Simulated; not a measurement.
# YTaSe3: what a guessed cell relaxes into, part 3 of 3

Where does this trial cell of YTaSe3 go when cell and atoms are let free?

DFT PBE, scalar-relativistic, plane waves, PAW. Earlier steps stand in the parts before.

## (6) Full relaxation

The end of the coarse run is made exact in the group found at a tolerance of 0.06 Å and reduced to its primitive cell.

File input.yaml:

```yaml
crystal:
  lattice:
    - [5.0173583375, 0.0, 0.0]
    - [0.0, 5.0173583375, 0.0]
    - [0.0, 0.0, 5.0173583375]
  atoms:
    - { symbol: "Y", position: [0.5, 0.5, 0.5] }
    - { symbol: Ta, position: [0.0, 0.0, 0.0] }
    - { symbol: Se, position: [0.5, 0.0, 0.0] }
    - { symbol: Se, position: [0.0, 0.5, 0.0] }
    - { symbol: Se, position: [0.0, 0.0, 0.5] }
basis:
  ecutwfc: 420
kpoints:
  mp_grid: { grid: [8, 8, 8] }
hamiltonian:
  xc: pbe
scf:
  occupations: { method: gaussian, width: 0.1 }
output:
  forces: true
  stress: true
  eigenvalues: true
  write_density: true
  write_potential: true
  elf: true
  volumetric_format: npy
relax:
  adjacent_minimum: "off"
  f_tol: 0.01
  max_steps: 80
  cell: { stress_tol: 0.05 }
```

Run with:

```
$ dft run input.yaml --threads 1 --pin off --max-ram 2048MiB --backend cpu --events-out ev --progress --plain --runs-dir out
```

What it wrote:

```text
Warning: RAYON_NUM_THREADS=1 ignored (pool sized by the plan → 1); use --threads N
Engine: dft, x86_64-unknown-linux-gnu
Pseudopotentials: kind: paw
Pseudopotential: Y, paw, valence charge 11, recommended cutoff 420 eV (normal), Y.paw
Pseudopotential: Ta, paw, valence charge 13, recommended cutoff 420 eV (normal), Ta.paw
Pseudopotential: Se, paw, valence charge 16, recommended cutoff 420 eV (normal), Se.paw
Functional definition: PBE
  parameter kappa = 0.804
  parameter beta = 0.06672455060314922
  exchange = pbe_x(kappa = kappa, mu = beta*pi^2/3)
  correlation = pbe_c(beta = beta)
Crystal: 5 atoms, lattice volume = 126.306 Å³
Basis set: ecut = 420 eV, 2517 PW (Γ), exchange–correlation on 72×72×72 points (8 copies of the dense FFT grid, shifted against one another)
Bands: 44, of which v1, the nominal top of the filled ones, is band 36 counted from 1 (35 counted from 0)
Symmetry: 48 space group operations
Space group: Pm-3m (ITA 221), of the structure as read, at distance tolerance 5.0e-5 Å
k-points: 35 of 512
Non-local potential: Y, projectors of the file, l = 0: 3, l = 1: 2, l = 2: 2, l = 3: 1
Non-local potential: Ta, projectors of the file, l = 0: 3, l = 1: 2, l = 2: 2, l = 3: 1
Non-local potential: Se, projectors of the file, l = 0: 2, l = 1: 2, l = 2: 3, l = 3: 1
PAW form: soft (Blöchl's): semilocal exchange-correlation on the pseudo side does not see the compensation charge
PAW one-centre angular grid: Y, 590 points (default); XC on 64 Gauss nodes
PAW one-centre angular grid: Ta, 590 points (default); XC on 64 Gauss nodes
PAW one-centre angular grid: Se, 590 points (default); XC on 64 Gauss nodes
Initial density: superposition of atomic densities (neutral atoms: chi_scale 0, normalization atom), corrected by the library's trained network
Initial wavefunctions: pseudopotential atomic-orbital guess
Functional: x = pbe(κ = 0.804, μ = 0.2195149727645171), c = pbe(β = 0.06672455060314922)
SCF iter   1: F=—  HF=-30191.026145 eV  |F-HF|=—  |Δ(HF+E_count)|=         —  Δρ=2.57e-3  dr2=2.25e-2  ethr=1.77e-3  ⟨swp⟩=5.9  Hψ=5300  notcnv=0
preconditioner: auto → Kerker (q_TF=auto, 2.484 Å⁻¹)  [metal: Δε(μ)=0.014 eV  Ē_g=7.243 eV  σ=0.100 eV  W_gap=0.08  n_scr=26 (ndim 8)  ℏωp=16.8 eV  f_vac=0.000  D(μ)=4.97/eV (n_scr^D=32)]
SCF iter   2: F=—  HF=-30191.026622 eV  |F-HF|=—  |Δ(HF+E_count)|=   4.76e-4  Δρ=1.48e-3  dr2=8.14e-3  ethr=3.12e-5  ⟨swp⟩=1.7  Hψ=1939  notcnv=0
SCF iter   3: F=—  HF=-30191.026258 eV  |F-HF|=—  |Δ(HF+E_count)|=   3.64e-4  Δρ=2.45e-4  dr2=7.97e-5  ethr=1.13e-5  ⟨swp⟩=1.9  Hψ=1613  notcnv=0
SCF iter   4: F=—  HF=-30191.026234 eV  |F-HF|=—  |Δ(HF+E_count)|=   2.37e-5  Δρ=9.04e-5  dr2=1.14e-5  ethr=1.11e-7  ⟨swp⟩=2.0  Hψ=1931  notcnv=0
SCF iter   5: F=—  HF=-30191.026239 eV  |F-HF|=—  |Δ(HF+E_count)|=   5.43e-6  Δρ=2.70e-5  dr2=1.34e-6  ethr=1.58e-8  ⟨swp⟩=2.0  Hψ=2722  notcnv=0
SCF iter   6: F=—  HF=-30191.026239 eV  |F-HF|=—  |Δ(HF+E_count)|=   4.25e-7  Δρ=1.45e-5  dr2=2.71e-7  ethr=1.86e-9  ⟨swp⟩=2.0  Hψ=2723  notcnv=0
SCF iter   7: F=-30191.026239 eV  HF=-30191.026239 eV  |F-HF|=2.37e-8  |Δ(HF+E_count)|=   1.52e-7  Δρ=4.57e-6  dr2=4.44e-8  ethr=1.39e-10  ⟨swp⟩=10.6  Hψ=9668  notcnv=0
SCF 1 converged in 7 iterations: F = -30191.026239 eV  dr2 = 4.44e-8
relax step   1: F+E_penalty+E_count = -30191.02623902 eV  Δ(F+E_penalty+E_count) = +0.000e0 eV  max|allowed force component| = 2.114e-29 eV/Å  Δτ_max = 0.0000 Å  P = -0.418 GPa  Ω = 126.306 Å³  (7 SCF iters, dr2 threshold 1.00e-7 eV, accepted)
Crystal: 5 atoms, lattice volume = 125.349 Å³
Basis set: ecut = 420 eV, 2469 PW (Γ), exchange–correlation on 72×72×72 points (8 copies of the dense FFT grid, shifted against one another)
Initial density: handed on by an earlier stage of this run
Initial wavefunctions: those handed on with the density
iter 1 solved again at ethr=2.49e-6 eV; its pass at ethr=3.10e-3 eV (dr2=1.79e-3 eV) is discarded
SCF iter   1: F=—  HF=-30191.027320 eV  |F-HF|=—  |Δ(HF+E_count)|=         —  Δρ=6.82e-4  dr2=1.72e-3  ethr=2.49e-6  ⟨swp⟩=2.1  Hψ=6455  notcnv=0
preconditioner: auto → Kerker (q_TF=auto, 2.487 Å⁻¹)  [metal: Δε(μ)=0.020 eV  Ē_g=7.260 eV  σ=0.100 eV  W_gap=0.11  n_scr=26 (ndim 8)  ℏωp=16.9 eV  f_vac=0.000  D(μ)=5.01/eV (n_scr^D=32)]
SCF iter   2: F=—  HF=-30191.027105 eV  |F-HF|=—  |Δ(HF+E_count)|=   2.15e-4  Δρ=3.72e-4  dr2=5.04e-4  ethr=2.40e-6  ⟨swp⟩=1.4  Hψ=1561  notcnv=0
SCF iter   3: F=—  HF=-30191.027001 eV  |F-HF|=—  |Δ(HF+E_count)|=   1.04e-4  Δρ=6.78e-5  dr2=1.00e-5  ethr=7.00e-7  ⟨swp⟩=2.0  Hψ=1845  notcnv=0
SCF iter   4: F=—  HF=-30191.026959 eV  |F-HF|=—  |Δ(HF+E_count)|=   4.13e-5  Δρ=2.14e-5  dr2=1.03e-6  ethr=1.39e-8  ⟨swp⟩=2.1  Hψ=2097  notcnv=0
iter 5 did not close the SCF: its close was put off for the readings that it lacked (scf_convergence_deferred on its scf_iter line)
SCF iter   5: F=-30191.026959 eV  HF=-30191.026959 eV  |F-HF|=8.13e-8  |Δ(HF+E_count)|=   5.88e-9  Δρ=8.04e-6  dr2=1.12e-7  ethr=1.43e-9  ⟨swp⟩=2.0  Hψ=2765  notcnv=0
SCF iter   6: F=-30191.026959 eV  HF=-30191.026959 eV  |F-HF|=5.10e-9  |Δ(HF+E_count)|=   2.38e-8  Δρ=4.12e-6  dr2=3.68e-8  ethr=1.55e-10  ⟨swp⟩=5.5  Hψ=9539  notcnv=0
SCF 2 converged in 6 iterations: F = -30191.026959 eV  dr2 = 3.68e-8
relax step   2: F+E_penalty+E_count = -30191.02695946 eV  Δ(F+E_penalty+E_count) = -7.204e-4 eV  max|allowed force component| = 3.576e-30 eV/Å  Δτ_max = 0.0000 Å  P = +0.212 GPa  Ω = 125.349 Å³  energy of the carried Pulay correction = +9.412e-5 eV  (6 SCF iters, dr2 threshold 4.36e-7 eV, accepted)
Crystal: 5 atoms, lattice volume = 125.670 Å³
iter 1 solved again at ethr=2.89e-7 eV; its pass at ethr=3.10e-3 eV (dr2=2.08e-4 eV) is discarded
SCF iter   1: F=—  HF=-30191.027216 eV  |F-HF|=—  |Δ(HF+E_count)|=         —  Δρ=2.31e-4  dr2=1.98e-4  ethr=2.89e-7  ⟨swp⟩=2.0  Hψ=6549  notcnv=0
preconditioner: auto → Kerker (q_TF=auto, 2.486 Å⁻¹)  [metal: Δε(μ)=0.035 eV  Ē_g=7.249 eV  σ=0.100 eV  W_gap=0.19  n_scr=26 (ndim 8)  ℏωp=16.9 eV  f_vac=0.000  D(μ)=5.05/eV (n_scr^D=32)]
SCF iter   2: F=—  HF=-30191.027193 eV  |F-HF|=—  |Δ(HF+E_count)|=   2.31e-5  Δρ=1.26e-4  dr2=5.80e-5  ethr=2.75e-7  ⟨swp⟩=1.5  Hψ=1562  notcnv=0
SCF iter   3: F=—  HF=-30191.027138 eV  |F-HF|=—  |Δ(HF+E_count)|=   5.47e-5  Δρ=2.25e-5  dr2=1.09e-6  ethr=8.06e-8  ⟨swp⟩=2.0  Hψ=1853  notcnv=0
SCF iter   4: F=—  HF=-30191.027138 eV  |F-HF|=—  |Δ(HF+E_count)|=   6.23e-8  Δρ=8.24e-6  dr2=1.48e-7  ethr=1.51e-9  ⟨swp⟩=2.0  Hψ=2776  notcnv=0
iter 5 did not close the SCF: its close was put off for the readings that it lacked (scf_convergence_deferred on its scf_iter line)
SCF iter   5: F=-30191.027138 eV  HF=-30191.027138 eV  |F-HF|=1.47e-9  |Δ(HF+E_count)|=   7.62e-8  Δρ=4.11e-6  dr2=2.95e-8  ethr=2.06e-10  ⟨swp⟩=2.0  Hψ=2765  notcnv=0
SCF iter   6: F=-30191.027138 eV  HF=-30191.027138 eV  |F-HF|=1.60e-10  |Δ(HF+E_count)|=   3.79e-9  Δρ=1.19e-6  dr2=3.15e-9  ethr=4.09e-11  ⟨swp⟩=5.2  Hψ=8540  notcnv=0
SCF 3 converged in 6 iterations: F = -30191.027138 eV  dr2 = 3.15e-9
relax step   3: F+E_penalty+E_count = -30191.02713814 eV  Δ(F+E_penalty+E_count) = -1.787e-4 eV  max|allowed force component| = 3.499e-30 eV/Å  Δτ_max = 0.0000 Å  P = -0.002 GPa  Ω = 125.670 Å³  energy of the carried Pulay correction = +6.249e-5 eV  (6 SCF iters, dr2 threshold 1.13e-7 eV, accepted)
Initial wavefunctions: pseudopotential atomic-orbital guess (no wavefunctions were taken with the density)
iter 1 solved again at ethr=2.71e-7 eV; its pass at ethr=3.10e-3 eV (dr2=1.95e-4 eV) is discarded
SCF iter   1: F=—  HF=-30191.027119 eV  |F-HF|=—  |Δ(HF+E_count)|=         —  Δρ=4.53e-6  dr2=7.48e-9  ethr=2.71e-7  ⟨swp⟩=3.1  Hψ=8897  notcnv=0
eigensolver tolerance schedule: the retry pair's looser diagonalisation over-reported the residual by 26100.53 of it (diagonalisation noise at an unbounded share of the residual, at the tolerance the schedule requests for it); recorded, not acted on — ethr = c·dr2/N_el stays at c = 1.0e-1
preconditioner: auto → Kerker (q_TF=auto, 2.486 Å⁻¹)  [metal: Δε(μ)=0.031 eV  Ē_g=7.247 eV  σ=0.100 eV  W_gap=0.17  n_scr=26 (ndim 8)  ℏωp=16.9 eV  f_vac=0.000  D(μ)=5.04/eV (n_scr^D=32)]
SCF iter   2: F=—  HF=-30191.027075 eV  |F-HF|=—  |Δ(HF+E_count)|=   4.32e-5  Δρ=2.52e-6  dr2=3.18e-9  ethr=1.04e-11  ⟨swp⟩=3.5  Hψ=4013  notcnv=0
SCF iter   3: F=—  HF=-30191.027075 eV  |F-HF|=—  |Δ(HF+E_count)|=   1.38e-9  Δρ=9.47e-7  dr2=8.35e-10  ethr=4.42e-12  ⟨swp⟩=1.2  Hψ=1550  notcnv=0
SCF iter   4: F=—  HF=-30191.027075 eV  |F-HF|=—  |Δ(HF+E_count)|=  3.35e-10  Δρ=2.84e-7  dr2=1.22e-10  ethr=1.16e-12  ⟨swp⟩=2.1  Hψ=1885  notcnv=0
iter 5 did not close the SCF: its close was put off for the readings that it lacked (scf_convergence_deferred on its scf_iter line)
SCF iter   5: F=-30191.027075 eV  HF=-30191.027075 eV  |F-HF|=0.00e0  |Δ(HF+E_count)|=  7.28e-11  Δρ=9.78e-8  dr2=1.27e-11  ethr=1.00e-12  ⟨swp⟩=1.3  Hψ=1560  notcnv=0
SCF iter   6: F=-30191.027075 eV  HF=-30191.027075 eV  |F-HF|=1.09e-11  |Δ(HF+E_count)|=  1.46e-11  Δρ=3.23e-8  dr2=8.10e-13  ethr=1.00e-12  ⟨swp⟩=4.2  Hψ=6663  notcnv=0
SCF 4 converged in 6 iterations: F = -30191.027075 eV  dr2 = 8.10e-13
relax step   4: F+E_penalty+E_count = -30191.02707536 eV  Δ(F+E_penalty+E_count) = +6.279e-5 eV  max|allowed force component| = 5.588e-30 eV/Å  Δτ_max = 0.0000 Å  P = -0.002 GPa  Ω = 125.670 Å³  stress off target by 2.03e-3 GPa  SCF on the basis re-selected at this cell (its energy is not comparable with the rows above)  (6 SCF iters)
basis re-selected at this cell: Δ(F+E_penalty+E_count) = +6.279e-5 eV, ΔP = -0.000 GPa vs the last step (what re-selecting the basis moved, of the pressure what is left beyond the Pulay correction that the steps carried, after the strain that the cell walked since its last selection, with what the two solves' SCF thresholds leave and, on support functions, any second-order correction that the steps lacked; it is no measure of the basis error at this ecutwfc). This SCF's stress stands 2.03e-3 GPa from its target on what of the cell is left free (relax.cell.stress_tol is 5.00e-2 GPa) and its largest allowed force component is 5.59e-30 eV/Å (relax.f_tol is 1.00e-2 eV/Å): within both
SCF converged after 6 iterations
Free energy (F): -30191.027075 eV
Harris-Foulkes:  -30191.027075 eV  (|F-HF|=1.09e-11)
Internal energy: -30191.001865 eV  (E = F + TS)
E sigma→0 (E₀):  -30191.014470 eV
Entropy (-TS):   -0.025211 eV (-5.042 meV/atom)
Fermi energy:    11.278841 eV
--- Per-component energies (eV) ---
  E_band       = -1393.904922
  E_kinetic    = 1026.283227
  E_local      = -9202.662897  (includes V_loc(G=0)·N_el)
  E_nonlocal   = -1724.061657
  E_hartree    = 4356.173660
  E_xc         = -704.657128
  E_vxc        = -698.056408  (∫ρ·V_xc dr)
  E_paw        = -16955.110734  (= ΣΔE_a)
  E_vpaw       = 492.247203  (= ΣTr[D̂ρ^β])
  E_aug_tail   = -0.001662  (compensation charges beyond the density's cutoff)
  E_ewald      = -6986.964673
  E_smearing   = -0.025211  (= −TS)
  E_closure    = -0.000000  (closes the sum)
  Σ components = -30191.027075   (vs F -30191.027075, Δ=0.00e0)
--- Forces (eV/Å), atoms counted from 1 ---
  atom   1  Y      0.00000000     0.00000000     0.00000000
  atom   2  Ta     0.00000000    -0.00000000    -0.00000000
  atom   3  Se    -0.00000000     0.00000000    -0.00000000
  atom   4  Se     0.00000000    -0.00000000    -0.00000000
  atom   5  Se    -0.00000000    -0.00000000     0.00000000
  max |Σ_I F_I| component: 6.25e-30 eV/Å
--- Stress (GPa, compression-positive) ---
       -0.002029      -0.000000       0.000000
       -0.000000      -0.002029      -0.000000
        0.000000      -0.000000      -0.002029
  P = ⅓ Tr σ = -0.0020 GPa (-0.020 kbar)
--- Band table (eV; the first three rows and the last of 35) ---
  k-point 0: bands = ["-57.8933", "-37.0971", "-37.0971", "-37.0964", "-37.0881", "-37.0881", "-37.0881", "-37.0875", "-37.0875", "-37.0864", "-37.0809", "-37.0809", "-37.0809", "-37.0782", "-37.0782", "-37.0782", "-34.0688", "-24.4736", "-24.4736", "-24.4736", "-13.9334", "-13.9334", "-13.9334", "-3.7961", "-2.3320", "-2.3320", "6.0869", "6.0869", "6.0869", "8.7121", "8.7121", "8.7121", "9.6374", "9.6374", "9.6374", "9.6884", "9.6884", "9.6884", "10.7526", "10.8943", "10.8943", "12.1008", "12.1008", "12.1008"]
  k-point 1: bands = ["-57.8932", "-37.0974", "-37.0971", "-37.0965", "-37.0881", "-37.0881", "-37.0881", "-37.0875", "-37.0875", "-37.0864", "-37.0809", "-37.0808", "-37.0808", "-37.0783", "-37.0783", "-37.0782", "-34.0688", "-24.4735", "-24.4735", "-24.4734", "-13.9346", "-13.9333", "-13.9333", "-3.7365", "-2.3325", "-2.3272", "5.9136", "6.1137", "6.1137", "8.2929", "8.2929", "8.4813", "8.9187", "9.4109", "9.4109", "9.7221", "10.4055", "10.4055", "11.0230", "11.0977", "11.2120", "12.0387", "12.2444", "12.2444"]
  k-point 2: bands = ["-57.8932", "-37.0981", "-37.0971", "-37.0966", "-37.0881", "-37.0881", "-37.0881", "-37.0875", "-37.0874", "-37.0865", "-37.0809", "-37.0805", "-37.0805", "-37.0786", "-37.0786", "-37.0782", "-34.0687", "-24.4733", "-24.4733", "-24.4729", "-13.9375", "-13.9330", "-13.9330", "-3.5819", "-2.3407", "-2.3156", "5.5426", "6.1981", "6.1981", "7.6752", "7.6752", "7.8330", "8.0708", "9.2917", "9.2917", "9.8108", "11.3328", "11.3549", "11.3549", "11.8289", "11.8725", "11.8828", "12.6022", "12.6022"]
  k-point 34: bands = ["-57.8930", "-37.0993", "-37.0993", "-37.0993", "-37.0885", "-37.0879", "-37.0879", "-37.0872", "-37.0872", "-37.0872", "-37.0798", "-37.0798", "-37.0798", "-37.0791", "-37.0791", "-37.0791", "-34.0684", "-24.4711", "-24.4711", "-24.4711", "-13.9388", "-13.9388", "-13.9388", "-2.2801", "-2.2801", "-2.2801", "3.5078", "5.3345", "5.3345", "5.3345", "5.8117", "5.8117", "10.2580", "10.2580", "10.2580", "10.9706", "11.7911", "11.7911", "11.7911", "12.2399", "12.2399", "12.7573", "12.7573", "12.7573"]
--- Relaxed structure (3 steps of the walk, 3 accepted, 1 SCFs on fresh bases) ---
  F+E_penalty+E_count = -30191.02707536 eV   max|allowed force component| = 5.588e-30 eV/Å   (the final SCF, on the basis selected at the relaxed cell)
  cell:  # Å, volume = 125.6701 Å³
    - [5.008919177670595, 1.6450651608307639e-34, -8.024708101613482e-35]
    - [1.966053484895303e-34, 5.008919177670595, 0.0]
    - [-8.024708101613482e-35, 0.0, 5.008919177670595]
  atoms:
    - { symbol: Y, position: [0.5, 0.5, 0.5] }
    - { symbol: Ta, position: [-3.598625414929829e-37, -8.496754451330061e-38, 9.496372622682905e-38] }
    - { symbol: Se, position: [0.5, 6.49751810943802e-38, 1.199541804942902e-37] }
    - { symbol: Se, position: [-7.597098098091048e-37, 0.5, -7.996945366358805e-38] }
    - { symbol: Se, position: [-5.5978617565158914e-37, -8.496754451328926e-38, 0.5] }
```

Run time: 28 s. Hardware: 1 thread of Intel Xeon 6975P-C (Granite Rapids), shared host; peak memory 0.61 GiB.

Step by step:

| step | energy from step 1 (eV/cell) | largest force component (eV/Å) | pressure (GPa) | volume (Å³) |
| --- | --- | --- | --- | --- |
| 1 | 0.0000 | 0.0000 | -0.42 | 126.31 |
| 2 | -0.0007 | 0.0000 | 0.21 | 125.35 |
| 3 | -0.0009 | 0.0000 | 0.00 | 125.67 |
| 4 | -0.0008 | 0.0000 | 0.00 | 125.67 |

Step 1 is the start. Step 4 repeats the geometry before it on a plane-wave basis chosen anew for that cell, so its energy need not be comparable with the rows above.

|  | before | after | change |
| --- | --- | --- | --- |
| a (Å) | 5.017 | 5.009 | -0.2 % |
| b (Å) | 5.017 | 5.009 | -0.2 % |
| c (Å) | 5.017 | 5.009 | -0.2 % |
| volume (Å³/atom) | 25.26 | 25.13 | -0.5 % |
| shortest distance (Å) | 2.509 | 2.504 | -0.2 % |
| space group (0.01 Å) | Pm-3m | Pm-3m | same |

The run keeps the 48 symmetry operations of the start, so it could not have lowered the symmetry.

Density in a lattice plane of the grid's cell (edges 5.01 and 5.01 Å, at 0.000 of the third edge), which holds Ta and Se.

Values in e/Å³, 12 rows by 12 columns:
```
 4.37  3.46  0.94  0.41  0.77  3.57 10.95  3.57  0.77  0.41  0.94  3.46
 1.53  0.94  0.32  0.23  0.37  0.66  0.94  0.66  0.37  0.23  0.32  0.94
 0.53  0.41  0.23  0.14  0.15  0.21  0.26  0.21  0.15  0.14  0.23  0.41
 1.10  0.77  0.37  0.15  0.08  0.08  0.08  0.08  0.08  0.15  0.37  0.77
10.99  3.57  0.66  0.21  0.08  0.04  0.04  0.04  0.08  0.21  0.66  3.57
45.31 10.95  0.94  0.26  0.08  0.04  0.04  0.04  0.08  0.26  0.94 10.95
10.99  3.57  0.66  0.21  0.08  0.04  0.04  0.04  0.08  0.21  0.66  3.57
 1.10  0.77  0.37  0.15  0.08  0.08  0.08  0.08  0.08  0.15  0.37  0.77
 0.53  0.41  0.23  0.14  0.15  0.21  0.26  0.21  0.15  0.14  0.23  0.41
 1.53  0.94  0.32  0.23  0.37  0.66  0.94  0.66  0.37  0.23  0.32  0.94
 4.37  3.46  0.94  0.41  0.77  3.57 10.95  3.57  0.77  0.41  0.94  3.46
 3.07  4.37  1.53  0.53  1.10 10.99 45.31 10.99  1.10  0.53  1.53  4.37
```
Columns run along the first of these edges and rows up along the second, over one cell in 12 and 12 even steps from the bottom left corner. Atoms in the plane (fractional): Ta at (1.00, 0.00), Se at (0.50, 0.00), Se at (1.00, 0.50).

ELF in the same plane.

Values, 12 rows by 12 columns:
```
0.55 0.71 0.35 0.40 0.78 0.67 0.44 0.67 0.78 0.40 0.35 0.71
0.46 0.35 0.16 0.31 0.66 0.76 0.77 0.76 0.66 0.31 0.16 0.35
0.41 0.40 0.31 0.19 0.32 0.58 0.67 0.58 0.32 0.19 0.31 0.40
0.79 0.78 0.66 0.32 0.12 0.18 0.27 0.18 0.12 0.32 0.66 0.78
0.46 0.67 0.76 0.58 0.18 0.07 0.07 0.07 0.18 0.58 0.76 0.67
0.09 0.44 0.77 0.67 0.27 0.07 0.05 0.07 0.27 0.67 0.77 0.44
0.46 0.67 0.76 0.58 0.18 0.07 0.07 0.07 0.18 0.58 0.76 0.67
0.79 0.78 0.66 0.32 0.12 0.18 0.27 0.18 0.12 0.32 0.66 0.78
0.41 0.40 0.31 0.19 0.32 0.58 0.67 0.58 0.32 0.19 0.31 0.40
0.46 0.35 0.16 0.31 0.66 0.76 0.77 0.76 0.66 0.31 0.16 0.35
0.55 0.71 0.35 0.40 0.78 0.67 0.44 0.67 0.78 0.40 0.35 0.71
0.00 0.55 0.46 0.41 0.79 0.46 0.09 0.46 0.79 0.41 0.46 0.55
```
Columns run along the first of these edges and rows up along the second, over one cell in 12 and 12 even steps from the bottom left corner. Atoms in the plane (fractional): Ta at (1.00, 0.00), Se at (0.50, 0.00), Se at (1.00, 0.50).

Both are smooth fields of the valence electrons: close to the nuclei they are not physical.

Maxima of ELF outside the ion cores: 0.80 in the shell around Se, 0.8 Å from Se.

## (7) A run with other settings

File input.yaml:

```yaml
crystal:
  lattice:
    - [2.65060482, 0.0, 0.0]
    - [0.0, 2.65060482, 0.0]
    - [0.0, 0.0, 2.65060482]
  atoms:
    - { symbol: "Y", position: [0.5, 0.5, 0.5] }
    - { symbol: Ta, position: [0.0, 0.0, 0.0] }
    - { symbol: Se, position: [0.5, 0.0, 0.0] }
    - { symbol: Se, position: [0.0, 0.5, 0.0] }
    - { symbol: Se, position: [0.0, 0.0, 0.5] }
basis:
  ecutwfc: 420
kpoints:
  mp_grid: { grid: [8, 8, 8] }
hamiltonian:
  xc: pbe
scf:
  occupations: { method: gaussian, width: 0.1 }
  max_iter: 75
output:
  forces: true
  eigenvalues: true
  stress: true
```

Run with:

```
$ dft run input.yaml --threads 1 --pin off --max-ram 2048MiB --backend cpu --events-out ev --progress --plain --runs-dir out
```

What it wrote, cut to the lines that bear on the results:

```text
Warning: RAYON_NUM_THREADS=1 ignored (pool sized by the plan → 1); use --threads N
[...]
[... 5 set-up lines as earlier in the session ...]
[...]
Crystal: 5 atoms, lattice volume = 18.622 Å³
[...]
  atom   2  Ta    -0.00000000     0.00000000     0.00000000
  atom   3  Se    -0.00000000     0.00000000     0.00000000
  atom   4  Se    -0.00000000    -0.00000000     0.00000000
  atom   5  Se    -0.00000000     0.00000000    -0.00000000
[...]
--- Stress (GPa, compression-positive) ---
     7916.096213       0.000000       0.000000
        0.000000    7916.096213       0.000000
       -0.000000       0.000000    7916.096213
  P = ⅓ Tr σ = 7916.0962 GPa (79160.962 kbar)
--- Band table (eV; the first three rows and the last of 35) ---
[...]
```

Wall time 5 s (1 thread of Intel Xeon 6975P-C (Granite Rapids), shared host); peak memory 0.45 GiB.

## (8) Can this result be trusted?

This run ends as converged. It gives a pressure of 7916 GPa, far from the sound run.

The structure is shrunk by the factor 0.529 between bohr and ångström. The shortest distance in the input is 1.33 Å, between atoms 2 (Ta) and 3 (Se).

Fix: remove the wrong conversion.

| run | ending | energy change | pressure (GPa) | gap (eV) | force (eV/Å) | cycles | time |
| --- | --- | --- | --- | --- | --- | --- | --- |
| step 6 | converged | 0 | 0.0 | 0.00 | 0.00 | - | 28 s |
| altered | converged | +95.20 eV/atom | 7916.1 | 0.00 | 0.00 | 10 | 5 s |

Changing the structure moves the energy by +95.20 eV/atom, and the pressure goes from 0.0 to 7916.1 GPa.

## (9) Outcome

The summary covers parts 1 to 3. Changes of volume or cell count from the first structure of part 1.

| quantity | value |
| --- | --- |
| symmetry at the end (tolerance 0.05 Å) | space group Pm-3m (No. 221) |
| conventional cell | a = 5.009 Å, b = 5.009 Å, c = 5.009 Å, α = 90.00°, β = 90.00°, γ = 90.00° |
| volume | 25.13 Å³/atom |
| energy over the elements | -0.57 eV/atom |
| gap on the mesh | none (metal) |

What this shows: The space group Pm-3m (No. 221) is kept, and the volume per atom shrinks by 5.9 % from the first guess. A negative formation energy is needed for stability but isn't enough; other structures and compounds were not set against it here. No finished test with a distortion of lower symmetry is shown, so the end may be a saddle point. Spin-orbit coupling is left out for Ta. Other magnetic orders were not searched.
